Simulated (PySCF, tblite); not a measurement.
# C5H13AsN2Si: geometry, infrared bands and NMR shifts

Aim: predict the infrared bands and NMR shifts of C5H13AsN2Si (`C=CC[Si@@]([AsH2])(N=C)NC`).

Computed with tblite 0.8.0 and PySCF 2.14.0, with density-fitted response routines of our own, on a single molecule in the gas phase. Atoms count from 0, in the outputs and in this text.

### Step 1. The molecule as given

22 atoms, charge 0, multiplicity 1; geometry from: force field or distance geometry start.

Bonds of the start (Å): C0–C1 1.34, C1–C2 1.50, C2–Si3 1.88, Si3–As4 2.34, Si3–N5 1.77, N5–C6 1.29, Si3–N7 1.80, N7–C8 1.47, C0–H9 1.09, C0–H10 1.08, C1–H11 1.08, C2–H12 1.12, C2–H13 1.10, As4–H14 1.57, As4–H15 1.56, C6–H16 1.08, C6–H17 1.09, N7–H18 1.05, C8–H19 1.11, C8–H20 1.12, C8–H21 1.10.

### Step 2. Relaxing the molecule with GFN2-xTB

The job: settings as JSON, then the geometry in Å.

```
{"job": {"kind": "relax", "xc": "GFN2-xTB", "basis": "xTB"}, "charge": 0, "multiplicity": 1}
C      2.709400    -0.143500    -1.076600
C      2.115600     0.871200    -0.426200
C      1.259200     0.627400     0.786900
Si    -0.436000    -0.013800     0.270900
As    -1.780600    -0.150200     2.177900
N     -1.177000     1.084700    -0.908800
C     -1.403500     2.320700    -0.634800
N     -0.242500    -1.652600    -0.444200
C     -1.534900    -2.156200    -0.917800
H      2.546200    -1.171900    -0.763200
H      3.334300     0.063300    -1.931700
H      2.308200     1.884000    -0.733300
H      1.094800     1.594000     1.327200
H      1.740400    -0.083800     1.479000
H     -1.338100     1.279800     2.653800
H     -0.654800    -0.860100     2.998600
H     -1.852800     2.961700    -1.377800
H     -1.160000     2.730800     0.341100
H      0.079000    -2.289800     0.320100
H     -1.937400    -1.491600    -1.711100
H     -2.273800    -2.221300    -0.079300
H     -1.406000    -3.163300    -1.351600
```

Run with:

```console
> OMP_NUM_THREADS=1 python probes_run.py task.json out
```

The driver reads the jobs from task.json and runs them one after another.

The program printed:

```text
step      E/eV     max force
  0    -740.47435    2.494
  1    -740.60601    2.251
  2    -740.69692    0.668
  3    -740.73832    0.504
  4    -740.75987    0.445
  5    -740.77877    0.376
  6    -740.79638    0.322
  7    -740.81009    0.249
  8    -740.81937    0.190
  9    -740.82681    0.260
 10    -740.83355    0.245
 11    -740.83961    0.179
 12    -740.84595    0.187
 13    -740.85354    0.226
 14    -740.86257    0.218
 15    -740.87115    0.200
 16    -740.87761    0.153
 17    -740.88252    0.146
 18    -740.88646    0.154
 19    -740.88976    0.133
 20    -740.89280    0.137
 21    -740.89563    0.161
 22    -740.89825    0.190
 23    -740.90109    0.179
 24    -740.90421    0.124
 25    -740.90771    0.108
 26    -740.90941    0.094
 27    -740.91182    0.099
 28    -740.91365    0.103
 29    -740.91562    0.108
 30    -740.91754    0.097
 31    -740.92004    0.125
 32    -740.92339    0.149
 33    -740.92771    0.195
 34    -740.93212    0.187
 35    -740.93549    0.114
 36    -740.93761    0.099
 37    -740.93931    0.097
 38    -740.94122    0.115
 39    -740.94308    0.102
 40    -740.94458    0.086
 41    -740.94581    0.078
 42    -740.94703    0.077
 43    -740.94820    0.079
 44    -740.94914    0.074
 45    -740.94996    0.069
 46    -740.95083    0.066
 47    -740.95184    0.078
 48    -740.95304    0.082
 49    -740.95395    0.063
 50    -740.95460    0.068
 51    -740.95520    0.062
 52    -740.95586    0.065
 53    -740.95666    0.061
 54    -740.95762    0.072
 55    -740.95876    0.084
 56    -740.96014    0.091
 57    -740.96173    0.118
 58    -740.96325    0.097
 59    -740.96450    0.096
 60    -740.96573    0.093
 61    -740.96712    0.075
 62    -740.96866    0.081
 63    -740.97005    0.075
 64    -740.97134    0.077
 65    -740.97215    0.065
 66    -740.97281    0.050
 67    -740.97359    0.055
 68    -740.97449    0.070
 69    -740.97488    0.104
 70    -740.97590    0.065
 71    -740.97644    0.047
 72    -740.97713    0.043
 73    -740.97764    0.067
 74    -740.97827    0.084
 75    -740.97881    0.075
 76    -740.97948    0.057
 77    -740.98013    0.063
 78    -740.98124    0.072
 79    -740.98258    0.082
 80    -740.98395    0.074
 81    -740.98528    0.070
 82    -740.98636    0.093
 83    -740.98729    0.083
 84    -740.98817    0.053
 85    -740.98891    0.066
 86    -740.98922    0.044
 87    -740.98957    0.041
 88    -740.99004    0.050
 89    -740.99037    0.057
 90    -740.99079    0.063
 91    -740.99122    0.048
 92    -740.99168    0.043
 93    -740.99212    0.067
 94    -740.99262    0.065
 95    -740.99332    0.064
 96    -740.99419    0.056
 97    -740.99486    0.050
 98    -740.99555    0.070
 99    -740.99629    0.070
100    -740.99715    0.070
101    -740.99782    0.068
102    -740.99851    0.061
103    -740.99905    0.057
104    -740.99995    0.066
105    -741.00057    0.074
106    -741.00180    0.076
107    -741.00331    0.083
108    -741.00457    0.089
109    -741.00600    0.092
110    -741.00723    0.123
111    -741.00676    0.320
112    -741.00927    0.066
113    -741.00997    0.057
114    -741.01094    0.045
115    -741.01127    0.046
116    -741.01179    0.043
117    -741.01215    0.038
118    -741.01242    0.037
119    -741.01275    0.035
120    -741.01317    0.038
121    -741.01368    0.043
122    -741.01426    0.058
123    -741.01492    0.074
124    -741.01569    0.074
125    -741.01661    0.078
126    -741.01765    0.075
127    -741.01868    0.049
128    -741.01943    0.089
129    -741.01966    0.138
130    -741.02056    0.077
131    -741.02124    0.077
132    -741.02213    0.083
133    -741.02288    0.063
134    -741.02350    0.056
135    -741.02395    0.055
136    -741.02431    0.052
137    -741.02461    0.052
138    -741.02487    0.039
139    -741.02511    0.065
140    -741.02531    0.032
141    -741.02548    0.032
142    -741.02571    0.035
143    -741.02597    0.043
144    -741.02631    0.040
145    -741.02666    0.037
146    -741.02695    0.039
147    -741.02729    0.043
148    -741.02771    0.046
149    -741.02835    0.069
150    -741.02924    0.086
151    -741.03044    0.104
152    -741.03180    0.099
153    -741.03365    0.088
154    -741.03528    0.097
155    -741.03661    0.087
156    -741.03725    0.106
157    -741.03783    0.064
158    -741.03819    0.086
159    -741.03864    0.043
160    -741.03916    0.051
161    -741.03988    0.051
162    -741.04064    0.069
163    -741.04140    0.066
164    -741.04213    0.058
165    -741.04268    0.051
166    -741.04311    0.052
167    -741.04346    0.054
168    -741.04381    0.052
169    -741.04416    0.043
170    -741.04441    0.040
171    -741.04467    0.042
172    -741.04506    0.047
173    -741.04566    0.076
174    -741.04662    0.105
175    -741.04799    0.107
176    -741.04978    0.132
177    -741.04566    0.430
178    -741.05224    0.113
179    -741.05191    0.275
180    -741.05451    0.076
181    -741.05620    0.246
182    -741.05816    0.228
183    -741.06046    0.123
184    -741.06139    0.081
185    -741.06240    0.098
186    -741.06365    0.091
187    -741.06433    0.105
188    -741.06546    0.083
189    -741.06736    0.077
190    -741.06902    0.082
191    -741.07125    0.111
192    -741.07334    0.103
193    -741.07556    0.100
194    -741.07724    0.101
195    -741.07849    0.155
196    -741.07939    0.084
197    -741.08073    0.091
198    -741.08218    0.101
199    -741.08339    0.104
200    -741.08508    0.080
201    -741.08651    0.099
202    -741.08743    0.115
203    -741.08833    0.105
204    -741.08924    0.092
205    -741.09062    0.074
206    -741.09180    0.067
207    -741.09294    0.062
208    -741.09409    0.074
209    -741.09519    0.079
210    -741.09628    0.138
211    -741.09776    0.103
212    -741.09993    0.110
213    -741.10123    0.084
214    -741.10278    0.089
215    -741.10373    0.084
216    -741.10457    0.059
217    -741.10507    0.053
218    -741.10582    0.042
219    -741.10626    0.032
220    -741.10665    0.030
221    -741.10694    0.029
222    -741.10721    0.040
223    -741.10741    0.024
224    -741.10753    0.018
225    -741.10759    0.013
226    -741.10762    0.014
227    -741.10766    0.012
228    -741.10770    0.014
229    -741.10773    0.013
230    -741.10776    0.011
231    -741.10779    0.014
232    -741.10783    0.014
233    -741.10786    0.016
234    -741.10791    0.016
235    -741.10796    0.014
236    -741.10801    0.022
237    -741.10807    0.023
238    -741.10812    0.020
239    -741.10817    0.018
240    -741.10823    0.017
241    -741.10830    0.020
242    -741.10838    0.023
243    -741.10848    0.023
244    -741.10862    0.025
245    -741.10879    0.027
246    -741.10898    0.028
247    -741.10916    0.027
248    -741.10934    0.031
249    -741.10950    0.037
250    -741.10965    0.027
251    -741.10978    0.030
252    -741.10992    0.026
253    -741.11003    0.022
254    -741.11011    0.015
255    -741.11016    0.014
256    -741.11019    0.013
257    -741.11023    0.013
258    -741.11027    0.014
259    -741.11031    0.015
260    -741.11037    0.016
261    -741.11044    0.024
262    -741.11054    0.028
263    -741.11065    0.024
264    -741.11074    0.018
265    -741.11082    0.015
266    -741.11088    0.016
267    -741.11094    0.016
268    -741.11100    0.016
269    -741.11105    0.015
270    -741.11108    0.012
271    -741.11111    0.010
272    -741.11113    0.008
```

Relaxation path: (not every step is listed)

| step | energy from step 0 (eV) | largest force (eV/Å) |
| --- | --- | --- |
| 0 | 0.0000 | 2.4942 |
| 1 | -0.1317 | 2.2512 |
| 2 | -0.2226 | 0.6679 |
| 3 | -0.2640 | 0.5044 |
| 4 | -0.2855 | 0.4450 |
| 5 | -0.3044 | 0.3756 |
| 6 | -0.3220 | 0.3216 |
| 7 | -0.3357 | 0.2492 |
| 8 | -0.3450 | 0.1905 |
| 33 | -0.4534 | 0.1949 |
| 58 | -0.4889 | 0.0972 |
| 83 | -0.5129 | 0.0827 |
| 108 | -0.5302 | 0.0895 |
| 133 | -0.5485 | 0.0628 |
| 158 | -0.5638 | 0.0859 |
| 183 | -0.5861 | 0.1226 |
| 208 | -0.6197 | 0.0738 |
| 233 | -0.6335 | 0.0158 |
| 258 | -0.6359 | 0.0140 |
| 267 | -0.6366 | 0.0164 |
| 268 | -0.6367 | 0.0162 |
| 269 | -0.6367 | 0.0151 |
| 270 | -0.6367 | 0.0117 |
| 271 | -0.6368 | 0.0103 |
| 272 | -0.6368 | 0.0079 |

Close pairs (by a distance rule), those that changed most:

| bond | before (Å) | after (Å) | change (Å) |
| --- | --- | --- | --- |
| Si3–N7 | 1.798 | 1.728 | -0.070 |
| As4–H15 | 1.564 | 1.494 | -0.070 |
| As4–H14 | 1.571 | 1.504 | -0.067 |
| N5–C6 | 1.286 | 1.246 | -0.040 |
| N7–H18 | 1.046 | 1.009 | -0.036 |
| C2–H12 | 1.119 | 1.089 | -0.031 |
| C2–Si3 | 1.884 | 1.914 | +0.029 |
| C8–H20 | 1.120 | 1.091 | -0.028 |

The next job starts from the end point, and lists it.

### Step 3. Infrared spectrum with GFN2-xTB

The job: settings as JSON, then the geometry in Å.

```
{"job": {"kind": "ir", "xc": "GFN2-xTB", "basis": "xTB"}, "charge": 0, "multiplicity": 1}
C      3.052129    -0.550147    -0.765220
C      2.289027     0.487127    -0.465271
C      1.480744     0.606476     0.768341
Si    -0.357160     0.222223     0.398209
As    -1.837204     0.144542     2.218041
N     -0.836742     1.448307    -0.763925
C     -1.877515     2.131945    -0.723083
N     -0.370047    -1.331786    -0.357449
C     -1.593146    -1.956674    -0.795933
H      3.165949    -1.382034    -0.088449
H      3.600805    -0.609333    -1.689985
H      2.184051     1.304688    -1.165243
H      1.549996     1.614837     1.173295
H      1.833397    -0.091899     1.525563
H     -1.363576     1.483980     2.710697
H     -0.845049    -0.519200     3.116285
H     -2.098802     2.835614    -1.519769
H     -2.616755     2.079945     0.096544
H      0.397689    -1.527032    -0.983068
H     -2.371834    -1.753505    -0.056382
H     -1.458322    -3.037291    -0.868016
H     -1.938046    -1.581399    -1.766032
```

The program printed:

```text
mode    cm-1     km/mol
  1      18.6      0.97
  2      32.6      0.01
  3      56.9      1.19
  4      59.9      0.37
  5      83.8      1.80
  6      90.2      1.18
  7     100.5      1.47
  8     130.0      4.76
  9     140.3      1.75
 10     172.9     10.35
 11     204.5     12.07
 12     218.5      4.59
 13     312.2      9.11
 14     317.0      5.33
 15     390.7     17.53
 16     415.9     14.57
 17     500.1     26.56
 18     542.6     67.35
 19     601.0     76.92
 20     634.6     11.12
 21     643.5     11.07
 22     690.9    116.67
 23     750.3      9.62
 24     781.3     72.46
 25     833.9    113.29
 26     875.4     16.66
 27     959.0     17.71
 28     993.0      1.31
 29    1009.3    148.50
 30    1018.3     12.03
 31    1055.1     50.03
 32    1059.9      6.48
 33    1107.3      2.74
 34    1137.9     34.20
 35    1147.3     55.06
 36    1185.9     75.43
 37    1206.5      6.03
 38    1293.8      7.53
 39    1345.5     57.71
 40    1413.9     13.19
 41    1416.9      0.60
 42    1435.4      1.71
 43    1465.2      0.34
 44    1479.9      1.41
 45    1498.1      1.42
 46    1704.9     48.64
 47    1742.2     81.41
 48    1900.2    674.50
 49    1963.6    558.46
 50    2735.6    144.24
 51    2904.9     57.69
 52    2957.8     46.99
 53    2975.9     43.01
 54    2987.9     53.21
 55    2988.4     33.65
 56    2996.0     35.74
 57    3064.8     29.77
 58    3091.4     29.91
 59    3118.6     69.24
 60    3428.0      3.68
```

Which atoms move in the most intense modes:

| cm⁻¹ | km/mol | atoms |
| --- | --- | --- |
| 601 | 76.9 | H15 28 %, C1 14 %, Si3 13 %, H10 12 % |
| 691 | 116.7 | N5 34 %, Si3 29 % |
| 834 | 113.3 | Si3 32 %, N7 16 %, H12 10 % |
| 1009 | 148.5 | H14 48 %, H15 46 % |
| 1742 | 81.4 | C6 51 %, N5 47 % |
| 1900 | 674.5 | H14 99 % |
| 1964 | 558.5 | H15 99 % |
| 2736 | 144.2 | H17 93 % |

### Step 4. NMR shieldings: PBE0/pcSseg-1

Settings changed since step 3:

```diff
@@ -1,2 +1,2 @@
-{"job": {"kind": "ir", "xc": "GFN2-xTB", "basis": "xTB"}, "charge": 0, "multiplicity": 1}
+{"job": {"kind": "nmr", "xc": "PBE0", "basis": "pcSseg-1"}, "charge": 0, "multiplicity": 1}
 C      3.052129    -0.550147    -0.765220
```

With the program's defaults for keys left out, this is: GIAO PBE0/pcSseg-1 NMR shielding, non-relativistic, gas phase.

The program printed:

```text
coarse grid: 82024 points
cycle   1  E = -2832.0899329526  dE =  1.238e-01  |g| = 8.806e-01  |ddm| = 4.298e+00
cycle   2  E = -2831.9965535096  dE =  9.338e-02  |g| = 9.855e-01  |ddm| = 1.380e+00
cycle   3  E = -2832.1689700745  dE = -1.724e-01  |g| = 2.915e-01  |ddm| = 1.082e+00
cycle   4  E = -2832.1865539257  dE = -1.758e-02  |g| = 8.050e-02  |ddm| = 2.671e-01
cycle   5  E = -2832.1878390981  dE = -1.285e-03  |g| = 2.245e-02  |ddm| = 8.166e-02
cycle   6  E = -2832.1879466545  dE = -1.076e-04  |g| = 6.582e-03  |ddm| = 2.404e-02
cycle   7  E = -2832.1879563553  dE = -9.701e-06  |g| = 1.286e-03  |ddm| = 7.350e-03
final grid: 172864 points
cycle   8  E = -2832.1879829240  dE =  1.513e-07  |g| = 1.726e-03  |ddm| = 4.533e-03
cycle   9  E = -2832.1879818966  dE =  1.027e-06  |g| = 2.674e-03  |ddm| = 4.127e-03
cycle  10  E = -2832.1879837090  dE = -1.812e-06  |g| = 2.591e-04  |ddm| = 2.325e-03
cycle  11  E = -2832.1879837278  dE = -1.878e-08  |g| = 4.042e-05  |ddm| = 3.097e-04
cycle  12  E = -2832.1879837280  dE = -2.201e-10  |g| = 4.562e-06  |ddm| = 3.035e-05
converged SCF energy = -2832.1879837280

GIAO shielding tensors (ppm)
atom      isotropic    diamagn.    paramagn.     s11        s22        s33       span
  0 C       68.919     254.938    -186.019    -40.654     90.124    157.286    197.940
  1 C       42.464     258.259    -215.794    -78.759     40.729    165.423    244.182
  2 C      153.530     256.554    -103.024    134.784    151.499    174.305     39.521
  3 Si     344.207     884.187    -539.980    324.588    340.576    367.457     42.869
  4 As    2005.902    2881.846    -875.944   1837.049   2000.160   2180.498    343.449
  5 N     -170.435     335.855    -506.290   -560.753   -201.544    250.993    811.746
  6 C       17.350     253.945    -236.595    -78.033      3.571    126.513    204.546
  7 N      233.126     327.987     -94.861    211.014    230.386    257.978     46.964
  8 C      156.210     243.007     -86.797    133.795    149.442    185.392     51.597
  9 H       26.427      32.490      -6.064     22.508     25.742     31.030      8.522
 10 H       26.481      29.566      -3.085     23.336     25.558     30.548      7.212
 11 H       25.196      32.612      -7.416     22.654     24.642     28.291      5.637
 12 H       29.796      32.658      -2.862     25.467     29.519     34.402      8.935
 13 H       29.862      34.269      -4.407     25.969     30.141     33.476      7.508
 14 H       30.314      31.327      -1.013     23.336     25.004     42.602     19.266
 15 H       30.407      31.680      -1.274     23.469     25.031     42.720     19.251
 16 H       23.274      29.120      -5.846     21.563     23.284     24.976      3.414
 17 H       23.237      31.076      -7.839     20.610     21.984     27.117      6.507
 18 H       30.380      37.299      -6.919     19.441     30.845     40.853     21.411
 19 H       28.927      29.858      -0.931     22.906     30.468     33.406     10.500
 20 H       28.897      28.056       0.840     23.604     26.404     36.682     13.079
 21 H       29.111      29.073       0.037     23.795     26.672     36.865     13.070
```

It took 99 s on 1 thread of Arm Neoverse V1, shared host; peak memory 1.2 GiB.

The references, computed at this level on geometries of the same kind, shield at (ppm): 1H TMS 31.72, 13C TMS 186.9, 29Si TMS 349.2, 15N NH3 267.7, 75As AsH3 1989. Their shielding less the atom's gives the shift. The references are single molecules in the gas phase, so shifts against H2O, NH3, PH3, H3PO4 or CFCl3 are not on the usual liquid scales and can be off by tens of ppm. Shifts against hydride references such as AlH4− lie on their own scale. Atoms listed in one row are averaged.

| atoms | environment | σ (ppm) | δ (ppm) |
| --- | --- | --- | --- |
| C6 | C=N carbon | 17.4 | 169.6 |
| C1 | alkene CH | 42.5 | 144.5 |
| C0 | terminal =CH2 carbon | 68.9 | 118.0 |
| C2 | allylic sp3 CH2 bonded to Si | 153.5 | 33.4 |
| C8 | methyl carbon bonded to N | 156.2 | 30.7 |
| H17 | hydrogen on a C=N carbon | 23.24 | 8.48 |
| H16 | hydrogen on a C=N carbon | 23.27 | 8.44 |
| H11 | hydrogen on an alkene CH | 25.20 | 6.52 |
| H9 | hydrogen on a terminal =CH2 carbon | 26.43 | 5.29 |
| H10 | hydrogen on a terminal =CH2 carbon | 26.48 | 5.24 |
| H19, H20, H21 | hydrogen on a methyl carbon bonded to N | 28.98 | 2.74 |
| H12 | hydrogen on an allylic sp3 CH2 bonded to Si | 29.80 | 1.92 |
| H13 | hydrogen on an allylic sp3 CH2 bonded to Si | 29.86 | 1.86 |
| H14, H15 | hydrogen on an arsenic bonded to Si | 30.36 | 1.36 |
| H18 | hydrogen on a nitrogen bonded to C, Si | 30.38 | 1.34 |
| Si3 | silicon bonded to C, As, 2 N | 344.2 | 5.0 |
| As4 | arsenic bonded to Si, 2 H | 2006 | -17 |
| N5 | imine nitrogen | -170.4 | 438.2 |
| N7 | nitrogen bonded to C, Si, H | 233.1 | 34.6 |

Charges from the same density, by scheme (e):

| atoms | Mulliken | IAO | Hirshfeld | ESP fit |
| --- | --- | --- | --- | --- |
| C0 | -0.17 | -0.35 | -0.11 | -0.61 |
| C1 | -0.25 | -0.12 | -0.03 | 0.19 |
| C2 | -0.46 | -0.54 | -0.16 | -0.74 |
| Si3 | 1.07 | 1.06 | 0.37 | 0.70 |
| As4 | -0.43 | -0.11 | 0.02 | -0.27 |
| N5 | -0.54 | -0.53 | -0.24 | -0.53 |
| C6 | 0.02 | -0.08 | 0.02 | 0.25 |
| N7 | -0.68 | -0.67 | -0.25 | -0.63 |
| C8 | -0.11 | -0.29 | -0.07 | 0.05 |

Mayer bond orders: C0–C1 1.95, C1–C2 1.06, C2–Si3 0.88, Si3–As4 0.88, Si3–N5 0.90, N5–C6 1.98, Si3–N7 1.05, N7–C8 0.98.

### Step 5. What came out

```
                                                              quantity                                                           value
                             strongest single infrared mode (GFN2-xTB)                                           1900 cm⁻¹, 674 km/mol
                                          zero-point energy (GFN2-xTB)                                                  104.9 kcal/mol
                                13C shifts against TMS (PBE0/pcSseg-1)                             169.6, 144.5, 118.0, 33.4, 30.7 ppm
1H shifts against TMS (PBE0/pcSseg-1, means over atoms taken as alike)  8.48, 8.44, 6.52, 5.29, 5.24, 2.74, 1.92, 1.86, 1.36, 1.34 ppm
                               29Si shifts against TMS (PBE0/pcSseg-1)                                                         5.0 ppm
                              75As shifts against AsH3 (PBE0/pcSseg-1)                                                         -17 ppm
                                15N shifts against NH3 (PBE0/pcSseg-1)                                                 438.2, 34.6 ppm
```

Relaxing lowered the energy by 0.637 eV in 272 steps; the close pair that moved most is Si3–N7, from 1.798 to 1.728 Å. No mode is imaginary among the 60: a minimum at this level. The strongest single mode, at 1900 cm⁻¹, moves mainly H14. Unscaled tight-binding wavenumbers are off by several per cent, some by more. Its intensities can rank the bands wrongly. At PBE0/pcSseg-1: The widest tensor belongs to N5: span 812 ppm, with a paramagnetic part of -506 ppm. Spin-orbit coupling is left out, which matters for shieldings and couplings at and beside the heavy atoms.
